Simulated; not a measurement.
**WSeS (1T monolayer (Janus) type, one sheet): Wannier runs under varied settings**

Which of these Wannier inputs for WSeS (1T monolayer (Janus) type, one sheet) end well? Each is run as it stands.

Method: plane waves, PAW; the settings change from run to run, as each input shows.

2 further runs of the same task are left out: 2 that didn't finish.

### 1 Starting point

Symmetry: P3m1, No. 156, trigonal system. The conventional cell has a = 3.263 Å, b = 3.263 Å, c = 30.533 Å, α = 90.00°, β = 90.00°, γ = 120.00°. W (site symmetry 3m) has 3 S at 2.41 Å and 3 Se at 2.56 Å as nearest neighbours. Around S (site symmetry 3m) lie 3 W at 2.41 Å. Around Se (site symmetry 3m) lie 3 W at 2.56 Å.

As a file:

```
W S Se
1.0
     3.26282    0.00000    0.00000
    -1.63141    2.82569    0.00000
     0.00000    0.00000   30.53338
W S Se
1 1 1
Direct
  0.00000 0.00000 0.29718
  0.33333 0.66667 0.34656
  0.66667 0.33333 0.24054
```

The cell was relaxed beforehand with r2SCAN; those runs aren't shown. No spin polarisation is used; should the compound be magnetic, its bands and low-energy spectrum would differ. The cell holds one sheet and vacuum, and is periodic in the plane alone; ε, where given, is a mean over the whole height of the cell, so ε₂ and ε₁ − 1 scale inversely with that height and aren't the sheet's own values. No run includes spin-orbit coupling, which matters for W.

### 2 Input 1

Input file input.yaml:

```yaml
crystal:
  lattice:
    - [3.2628212553, 0.0, 0.0]
    - [-1.6314106277, 2.8256860951, 0.0]
    - [0.0, 0.0, 30.5333788144]
  atoms:
    - { symbol: W, position: [0.0, 0.0, 0.2971836912] }
    - { symbol: S, position: [0.3333333333, 0.6666666667, 0.3465575021] }
    - { symbol: Se, position: [0.6666666667, 0.3333333333, 0.2405369654] }
  periodic: [true, true, false]
kpoints:
  mp_grid: { grid: [9, 9, 1] }
  band_path:
    path:
      - [0, 0, 0]
      - [0.5, 0, 0]
      - [0.3333333333333, 0.3333333333333, 0]
      - [0, 0, 0]
    npoints: 10
hamiltonian:
  xc: pbe
scf:
  occupations: { method: fermi_dirac, width: 0.02 }
  n_extra_bands: 8
output:
  forces: false
  stress: false
  eigenvalues: true
  wannier:
    kmesh: [6, 6, 1]
    projections: [{ species: W, l: d, shell: 5 }, { species: S, l: p, shell: 3 }]
    minimise: true
    write_hr: true
    conv_tol: 1.0e-08
    max_iter: 3000
    disentanglement: { window: [-14.11, 4.89], frozen_window: [-10.11, -3.11] }
```

The program printed, shortened:

```text
scf.n_extra_bands = 8 over 18 filled bands (N_el = 36.0): the run solves 26 bands
[...]
Pseudopotentials: kind: paw
Pseudopotential: W, paw, valence charge 14, recommended cutoff 420 eV (normal), W.paw
Pseudopotential: S, paw, valence charge 6, recommended cutoff 420 eV (normal), S.paw
Pseudopotential: Se, paw, valence charge 16, recommended cutoff 420 eV (normal), Se.paw
Functional definition: PBE
[...]
Crystal: 3 atoms, lattice volume = 281.509 Å³
Basis set: ecut = 420 eV, 5611 PW (Γ)
Bands: 26, of which v1, the nominal top of the filled ones, is band 18 counted from 1 (17 counted from 0)
Symmetry: 6 space group operations
Space group: P3m1 (ITA 156), of the structure as read, at distance tolerance 6.6e-5 Å
k-points: 12 of 81 (time reversal used)
[...]
SCF iter   1: F=—  HF=-16757.212153 eV  |F-HF|=—  |Δ(HF+E_count)|=         —  Δρ=2.14e-3  dr2=7.88e-2  ethr=1.77e-3  ⟨swp⟩=14.8  Hψ=2558  notcnv=0
[...]
SCF iter   9: F=-16757.210555 eV  HF=-16757.210555 eV  |F-HF|=8.17e-9  |Δ(HF+E_count)|=   5.11e-8  Δρ=3.22e-6  dr2=3.35e-8  ethr=2.78e-10  ⟨swp⟩=17.8  Hψ=1525  notcnv=0
[...]
NSCF: frozen V_eff on 31 k-points, pencils in batches of 32, up to order 116
NSCF: frozen V_eff on 10 k-points, pencils in batches of 32, up to order 104
WARN: eigensolver did not converge in 6 slots of this pass, the one above among them; of largest residual over every band (k=0): 1 band(s) unlocked (lowest unlocked band 25, counted from 0; max residual 1.95e-4 eV among the unlocked bands, 1.95e-4 eV over every band); of lowest unlocked [...]
NSCF: frozen V_eff on 10 k-points
the Wannier pass solved 10 of the 36 points of its mesh, and has the states at the others by symmetry: states obtained by the crystal's operations at points that were solved too leave a residual of 1.04e-12 eV (read by the count's bands and the next), within 8.33e-6 eV
SCF converged after 9 iterations
Free energy (F): -16757.210555 eV
[...]
E sigma→0 (E₀):  -16757.210549 eV
Entropy (-TS):   -0.000013 eV (-0.004 meV/atom)
Fermi energy:    -4.599320 eV
[...]
--- Band table (eV; the first three rows and the last of 12) ---
[...]
  ° read free of the cell's end (the report's vacuum.weakly_bound_levels)
Wannier search: line search 1 of at most 3000: gauge-dependent spread (as the search counts it) 13.4061900 Å², largest recent change 9.2e0 Å² and fall left 5.8e0 Å² against conv_tol 1.0e-8 Å², 0 stops escaped
Wannier search: line search 100 of at most 3000: gauge-dependent spread (as the search counts it) 9.2588215 Å², largest recent change 3.6e-3 Å² and fall left 4.7e-2 Å² against conv_tol 1.0e-8 Å², 0 stops escaped
Wannier search: line search 200 of at most 3000: gauge-dependent spread (as the search counts it) 9.1345533 Å², largest recent change 1.3e-3 Å² and fall left 7.9e-2 Å² against conv_tol 1.0e-8 Å², 0 stops escaped
Wannier search: line search 300 of at most 3000: gauge-dependent spread (as the search counts it) 8.4116002 Å², largest recent change 3.3e-3 Å² and fall left 3.5e-3 Å² against conv_tol 1.0e-8 Å², 0 stops escaped
Wannier search: line search 400 of at most 3000: gauge-dependent spread (as the search counts it) 8.1243999 Å², largest recent change 7.7e-4 Å² and fall left 9.3e-3 Å² against conv_tol 1.0e-8 Å², 0 stops escaped
Wannier search: line search 500 of at most 3000: gauge-dependent spread (as the search counts it) 8.1197579 Å², largest recent change 3.9e-7 Å² and fall left 4.7e-6 Å² against conv_tol 1.0e-8 Å², 0 stops escaped
```

It took 10 s on 1 × NVIDIA H100 80GB HBM3 with 2 threads of AMD EPYC 7R13 (Zen 3), shared host; peak host memory 1.3 GiB.

The run ended, but the log doubts its result. The cause: the eigensolver left some bands unconverged. The analysis is set aside.

### 3 Input 2

input.yaml: that of step 2 with these lines changed.

```diff
@@ -23,3 +23,3 @@
   occupations: { method: fermi_dirac, width: 0.02 }
-  n_extra_bands: 8
+  n_extra_bands: 6
 output:
@@ -30,3 +30,3 @@
     kmesh: [6, 6, 1]
-    projections: [{ species: W, l: d, shell: 5 }, { species: S, l: p, shell: 3 }]
+    projections: [{ species: W, l: d, shell: 5 }]
     minimise: true
@@ -35,2 +35 @@
     max_iter: 3000
-    disentanglement: { window: [-14.11, 4.89], frozen_window: [-10.11, -3.11] }
```

The program printed, shortened:

```text
scf.n_extra_bands = 6 over 18 filled bands (N_el = 36.0): the run solves 24 bands
[...]
Pseudopotentials: kind: paw
Pseudopotential: W, paw, valence charge 14, recommended cutoff 420 eV (normal), W.paw
Pseudopotential: S, paw, valence charge 6, recommended cutoff 420 eV (normal), S.paw
Pseudopotential: Se, paw, valence charge 16, recommended cutoff 420 eV (normal), Se.paw
Functional definition: PBE
[...]
Crystal: 3 atoms, lattice volume = 281.509 Å³
Basis set: ecut = 420 eV, 5611 PW (Γ)
Bands: 24, of which v1, the nominal top of the filled ones, is band 18 counted from 1 (17 counted from 0)
Symmetry: 6 space group operations
Space group: P3m1 (ITA 156), of the structure as read, at distance tolerance 6.6e-5 Å
k-points: 12 of 81 (time reversal used)
[...]
SCF iter   1: F=—  HF=-16757.212952 eV  |F-HF|=—  |Δ(HF+E_count)|=         —  Δρ=2.13e-3  dr2=7.87e-2  ethr=1.77e-3  ⟨swp⟩=15.8  Hψ=2362  notcnv=0
[...]
SCF iter   9: F=-16757.210555 eV  HF=-16757.210555 eV  |F-HF|=1.14e-8  |Δ(HF+E_count)|=   1.49e-7  Δρ=3.69e-6  dr2=4.89e-8  ethr=2.78e-10  ⟨swp⟩=8.2  Hψ=1191  notcnv=0
[...]
WARN: eigensolver did not converge (k=0): 4 band(s) unlocked after 20 sweeps at ethr=1.25e-12 eV (storage-precision floor; scheduled 1.00e-12 eV) (lowest unlocked band 20, counted from 0; max residual 3.08e-1 eV among the unlocked bands, 3.08e-1 eV over every band; other slots of this [...]
WARN: eigensolver did not converge in 10 slots of this pass, the one above among them; of largest residual over every band (k=0): 4 band(s) unlocked (lowest unlocked band 20, counted from 0; max residual 3.08e-1 eV among the unlocked bands, 3.08e-1 eV over every band); of lowest unlocked [...]
the Wannier pass solved 10 of the 36 points of its mesh, and has the states at the others by symmetry: states obtained by the crystal's operations at points that were solved too leave a residual of 1.95e-13 eV (read by the count's bands and the next), within 8.33e-6 eV
NSCF: frozen V_eff on 10 k-points, pencils in batches of 32, up to order 108
the Wannier pass solved 10 of the 36 points of its mesh, and has the states at the others by symmetry: states obtained by the crystal's operations at points that were solved too leave a residual of 2.01e-13 eV (read by the count's bands and the next), within 8.33e-6 eV
SCF converged after 9 iterations
Free energy (F): -16757.210555 eV
[...]
E sigma→0 (E₀):  -16757.210549 eV
Entropy (-TS):   -0.000013 eV (-0.004 meV/atom)
Fermi energy:    -4.599302 eV
[...]
--- Band table (eV; the first three rows and the last of 12) ---
[... band rows left out ...]
[...]
  ° read free of the cell's end (the report's vacuum.weakly_bound_levels)
Wannier search: line search 1 of at most 3000: gauge-dependent spread (as the search counts it) 0.8124101 Å², largest recent change 1.4e-1 Å² and fall left 4.4e-4 Å² against conv_tol 1.0e-8 Å², 0 stops escaped
```

It took 4.8 s on 1 × NVIDIA H100 80GB HBM3 with 2 threads of AMD EPYC 7R13 (Zen 3), shared host; peak host memory 1.3 GiB.

The run ended, but the log doubts its result. The cause: the eigensolver left some bands unconverged. The analysis is set aside.

### 4 Input 3

input.yaml: that of step 3 with these lines changed.

```diff
@@ -20,3 +20,3 @@
 hamiltonian:
-  xc: pbe
+  xc: r2scan
 scf:
@@ -30,3 +30,3 @@
     kmesh: [6, 6, 1]
-    projections: [{ species: W, l: d, shell: 5 }]
+    projections: [{ species: S, l: s, shell: 3 }, { species: S, l: p, shell: 3 }]
     minimise: true
```

The program printed, shortened:

```text
scf.n_extra_bands = 6 over 18 filled bands (N_el = 36.0): the run solves 24 bands
[...]
Pseudopotentials: kind: paw
Pseudopotential: W, paw, valence charge 14, recommended cutoff 500 eV (meta_gga), W.paw
Pseudopotential: S, paw, valence charge 6, recommended cutoff 500 eV (meta_gga), S.paw
Pseudopotential: Se, paw, valence charge 16, recommended cutoff 500 eV (meta_gga), Se.paw
Functional definition: r2SCAN
[...]
Crystal: 3 atoms, lattice volume = 281.509 Å³
Basis set: ecut = 500 eV, 7053 PW (Γ), exchange–correlation on 96×96×900 points (64 copies of the dense FFT grid, shifted against one another)
Bands: 24, of which v1, the nominal top of the filled ones, is band 18 counted from 1 (17 counted from 0)
Symmetry: 6 space group operations
Space group: P3m1 (ITA 156), of the structure as read, at distance tolerance 6.6e-5 Å
k-points: 12 of 81 (time reversal used)
[...]
SCF iter   1: F=—  HF=-16782.524412 eV  |F-HF|=—  |Δ(HF+E_count)|=         —  Δρ=3.15e-3  dr2=1.48e-1  dr2_τ=5.44e-2  ethr=1.77e-3  ⟨swp⟩=16.2  Hψ=2452  notcnv=0
[...]
WARN: eigensolver did not converge (k=0): 4 band(s) unlocked after 20 sweeps at ethr=1.36e-12 eV (storage-precision floor; scheduled 1.00e-12 eV) (lowest unlocked band 20, counted from 0; max residual 4.20e-1 eV among the unlocked bands, 4.20e-1 eV over every band; other slots of this [...]
WARN: eigensolver did not converge in 10 slots of this pass, the one above among them; of largest residual over every band (k=0): 4 band(s) unlocked (lowest unlocked band 20, counted from 0; max residual 4.20e-1 eV among the unlocked bands, 4.20e-1 eV over every band); of lowest unlocked [...]
the Wannier pass solved 10 of the 36 points of its mesh, and has the states at the others by symmetry: states obtained by the crystal's operations at points that were solved too leave a residual of 1.99e-13 eV (read by the count's bands and the next), within 8.33e-6 eV
NSCF: frozen V_eff on 10 k-points, pencils in batches of 32, up to order 104
the Wannier pass solved 10 of the 36 points of its mesh, and has the states at the others by symmetry: states obtained by the crystal's operations at points that were solved too leave a residual of 1.20e-13 eV (read by the count's bands and the next), within 8.33e-6 eV
SCF converged after 10 iterations
Free energy (F): -16782.565791 eV
[...]
E sigma→0 (E₀):  -16782.565790 eV
Entropy (-TS):   -0.000001 eV (-0.000 meV/atom)
Fermi energy:    -4.758784 eV
[...]
--- Band table (eV; the first three rows and the last of 12) ---
[... band rows left out ...]
[...]
  ° read free of the cell's end (the report's vacuum.weakly_bound_levels)
Wannier search: line search 1 of at most 3000: gauge-dependent spread (as the search counts it) 1.5593348 Å², largest recent change 4.6e-1 Å² and fall left 9.5e-3 Å² against conv_tol 1.0e-8 Å², 0 stops escaped
```

It took 18 s on 1 × NVIDIA H100 80GB HBM3 with 2 threads of AMD EPYC 7R13 (Zen 3), shared host; peak host memory 1.6 GiB.

The run ended, but the log doubts its result. The cause: the eigensolver left some bands unconverged. The analysis is set aside.

### 5 Input 4

input.yaml: that of step 4 with these lines changed.

```diff
@@ -30,3 +30,3 @@
     kmesh: [6, 6, 1]
-    projections: [{ species: S, l: s, shell: 3 }, { species: S, l: p, shell: 3 }]
+    projections: [{ species: S, l: p, shell: 3 }]
     minimise: true
```

The program printed, shortened:

```text
scf.n_extra_bands = 6 over 18 filled bands (N_el = 36.0): the run solves 24 bands
[...]
Pseudopotentials: kind: paw
Pseudopotential: W, paw, valence charge 14, recommended cutoff 500 eV (meta_gga), W.paw
Pseudopotential: S, paw, valence charge 6, recommended cutoff 500 eV (meta_gga), S.paw
Pseudopotential: Se, paw, valence charge 16, recommended cutoff 500 eV (meta_gga), Se.paw
Functional definition: r2SCAN
[...]
Crystal: 3 atoms, lattice volume = 281.509 Å³
Basis set: ecut = 500 eV, 7053 PW (Γ), exchange–correlation on 96×96×900 points (64 copies of the dense FFT grid, shifted against one another)
Bands: 24, of which v1, the nominal top of the filled ones, is band 18 counted from 1 (17 counted from 0)
Symmetry: 6 space group operations
Space group: P3m1 (ITA 156), of the structure as read, at distance tolerance 6.6e-5 Å
k-points: 12 of 81 (time reversal used)
[...]
SCF iter   1: F=—  HF=-16782.524412 eV  |F-HF|=—  |Δ(HF+E_count)|=         —  Δρ=3.15e-3  dr2=1.48e-1  dr2_τ=5.44e-2  ethr=1.77e-3  ⟨swp⟩=16.2  Hψ=2452  notcnv=0
[...]
SCF iter  10: F=-16782.565791 eV  HF=-16782.565791 eV  |F-HF|=5.59e-9  |Δ(HF+E_count)|=   8.68e-8  Δρ=3.32e-6  dr2=2.60e-8  dr2_τ=3.59e-9  ethr=2.78e-10  ⟨swp⟩=8.3  Hψ=1164  notcnv=0
[...]
WARN: eigensolver did not converge (k=0): 4 band(s) unlocked after 20 sweeps at ethr=1.36e-12 eV (storage-precision floor; scheduled 1.00e-12 eV) (lowest unlocked band 20, counted from 0; max residual 4.20e-1 eV among the unlocked bands, 4.20e-1 eV over every band; other slots of this [...]
WARN: eigensolver did not converge in 10 slots of this pass, the one above among them; of largest residual over every band (k=0): 4 band(s) unlocked (lowest unlocked band 20, counted from 0; max residual 4.20e-1 eV among the unlocked bands, 4.20e-1 eV over every band); of lowest unlocked [...]
the Wannier pass solved 10 of the 36 points of its mesh, and has the states at the others by symmetry: states obtained by the crystal's operations at points that were solved too leave a residual of 1.99e-13 eV (read by the count's bands and the next), within 8.33e-6 eV
NSCF: frozen V_eff on 10 k-points, pencils in batches of 32, up to order 100
WARN: eigensolver did not converge in 2 slots of this pass, the one above among them; of largest residual over every band (k=6): 2 band(s) unlocked (lowest unlocked band 23, counted from 0; max residual 2.12e-4 eV among the unlocked bands, 2.12e-4 eV over every band); of lowest unlocked [...]
the Wannier pass solved 10 of the 36 points of its mesh, and has the states at the others by symmetry: states obtained by the crystal's operations at points that were solved too leave a residual of 8.14e-14 eV (read by the count's bands and the next), within 8.33e-6 eV
SCF converged after 10 iterations
Free energy (F): -16782.565791 eV
[...]
E sigma→0 (E₀):  -16782.565790 eV
Entropy (-TS):   -0.000001 eV (-0.000 meV/atom)
Fermi energy:    -4.758784 eV
[...]
--- Band table (eV; the first three rows and the last of 12) ---
[... band rows left out ...]
[...]
  ° read free of the cell's end (the report's vacuum.weakly_bound_levels)
Wannier search: line search 1 of at most 3000: gauge-dependent spread (as the search counts it) 0.1853900 Å², largest recent change 8.3e-3 Å² and fall left 4.9e-6 Å² against conv_tol 1.0e-8 Å², 0 stops escaped
```

Run time: 15 s. Hardware: 1 × NVIDIA H100 80GB HBM3 with 2 threads of AMD EPYC 7R13 (Zen 3), shared host; peak host memory 1.6 GiB.

The run ended, but the log doubts its result. The cause: the eigensolver left some bands unconverged. The analysis is set aside.

### 6 Input 5

input.yaml: that of step 5 with these lines changed.

```diff
@@ -23,3 +23,3 @@
   occupations: { method: fermi_dirac, width: 0.02 }
-  n_extra_bands: 6
+  n_extra_bands: 12
 output:
@@ -30,3 +30,9 @@
     kmesh: [6, 6, 1]
-    projections: [{ species: S, l: p, shell: 3 }]
+    projections:
+      - { species: S, l: s, shell: 3 }
+      - { species: S, l: p, shell: 3 }
+      - { species: Se, l: s, shell: 4 }
+      - { species: Se, l: p, shell: 4 }
+      - { species: W, l: s, shell: 6 }
+      - { species: W, l: p, shell: 6 }
     minimise: true
@@ -35 +41,2 @@
     max_iter: 3000
+    disentanglement: { window: [-30.18, 11.82], frozen_window: [-12.18, -2.68] }
```

The program printed, shortened:

```text
W: the file doesn't list 6p, so it is added from the neutral free atom; the dataset's partial waves leave at most 2.5e-6 of an orbital's norm unspanned inside its sphere
scf.n_extra_bands = 12 over 18 filled bands (N_el = 36.0): the run solves 30 bands
[...]
Pseudopotentials: kind: paw
Pseudopotential: W, paw, valence charge 14, recommended cutoff 500 eV (meta_gga), W.paw
Pseudopotential: S, paw, valence charge 6, recommended cutoff 500 eV (meta_gga), S.paw
Pseudopotential: Se, paw, valence charge 16, recommended cutoff 500 eV (meta_gga), Se.paw
Functional definition: r2SCAN
[...]
Crystal: 3 atoms, lattice volume = 281.509 Å³
Basis set: ecut = 500 eV, 7053 PW (Γ), exchange–correlation on 96×96×900 points (64 copies of the dense FFT grid, shifted against one another)
Bands: 30, of which v1, the nominal top of the filled ones, is band 18 counted from 1 (17 counted from 0)
Symmetry: 6 space group operations
Space group: P3m1 (ITA 156), of the structure as read, at distance tolerance 6.6e-5 Å
k-points: 12 of 81 (time reversal used)
[...]
WARN: eigensolver did not converge (k=3): 3 band(s) unlocked after 2 eigensolves, warm-restarted (20 sweeps on the last) at ethr=1.16e-12 eV (storage-precision floor; scheduled 1.00e-12 eV) (lowest unlocked band 27, counted from 0; max residual 1.62e-3 eV among the unlocked bands, 1.62e-3 [...]
WARN: eigensolver did not converge in 4 slots of this pass, the one above among them; of largest residual over every band (k=9): 3 band(s) unlocked (lowest unlocked band 27, counted from 0; max residual 2.15e-2 eV among the unlocked bands, 2.15e-2 eV over every band); of lowest unlocked [...]
NSCF: frozen V_eff on 10 k-points
the Wannier pass solved 10 of the 36 points of its mesh, and has the states at the others by symmetry: states obtained by the crystal's operations at points that were solved too leave a residual of 2.76e-12 eV (read by the count's bands and the next), within 8.33e-6 eV
SCF converged after 10 iterations
Free energy (F): -16782.565791 eV
[...]
E sigma→0 (E₀):  -16782.565790 eV
Entropy (-TS):   -0.000001 eV (-0.000 meV/atom)
Fermi energy:    -4.758614 eV
[...]
--- Band table (eV; the first three rows and the last of 12) ---
[...]
  ° read free of the cell's end (the report's vacuum.weakly_bound_levels)
Wannier search: line search 1 of at most 3000: gauge-dependent spread (as the search counts it) 48.6163403 Å², largest recent change 1.2e1 Å² and fall left 4.3e0 Å² against conv_tol 1.0e-8 Å², 0 stops escaped
Wannier search: line search 100 of at most 3000: gauge-dependent spread (as the search counts it) 9.1604421 Å², largest recent change 1.8e-2 Å² and fall left 1.4e-1 Å² against conv_tol 1.0e-8 Å², 0 stops escaped
Wannier search: line search 200 of at most 3000: gauge-dependent spread (as the search counts it) 6.7607524 Å², largest recent change 1.3e-2 Å² and fall left 5.7e-1 Å² against conv_tol 1.0e-8 Å², 0 stops escaped
```

It took 20 s on 1 × NVIDIA H100 80GB HBM3 with 2 threads of AMD EPYC 7R13 (Zen 3), shared host; peak host memory 1.6 GiB.

The run ended, but the log doubts its result. The cause: the eigensolver left some bands unconverged. The analysis is set aside.

### 7 How the runs ended

```tsv
input	settings	ended	fault	time
1	PBE, 8 functions, 6×6×1, window -14.11 to 4.89 eV, frozen -10.11 to -3.11 eV	ended with warnings	the eigensolver left some bands unconverged	10 s
2	PBE, 5 functions, 6×6×1	ended with warnings	the eigensolver left some bands unconverged	4.8 s
3	r2SCAN, 4 functions, 6×6×1	ended with warnings	the eigensolver left some bands unconverged	18 s
4	r2SCAN, 3 functions, 6×6×1	ended with warnings	the eigensolver left some bands unconverged	15 s
5	r2SCAN, 12 functions, 6×6×1, window -30.18 to 11.82 eV, frozen -12.18 to -2.68 eV	ended with warnings	the eigensolver left some bands unconverged	20 s
```

**Reading.** 5 ended with warnings. No run passed without a fault or warning, so no result is quoted.
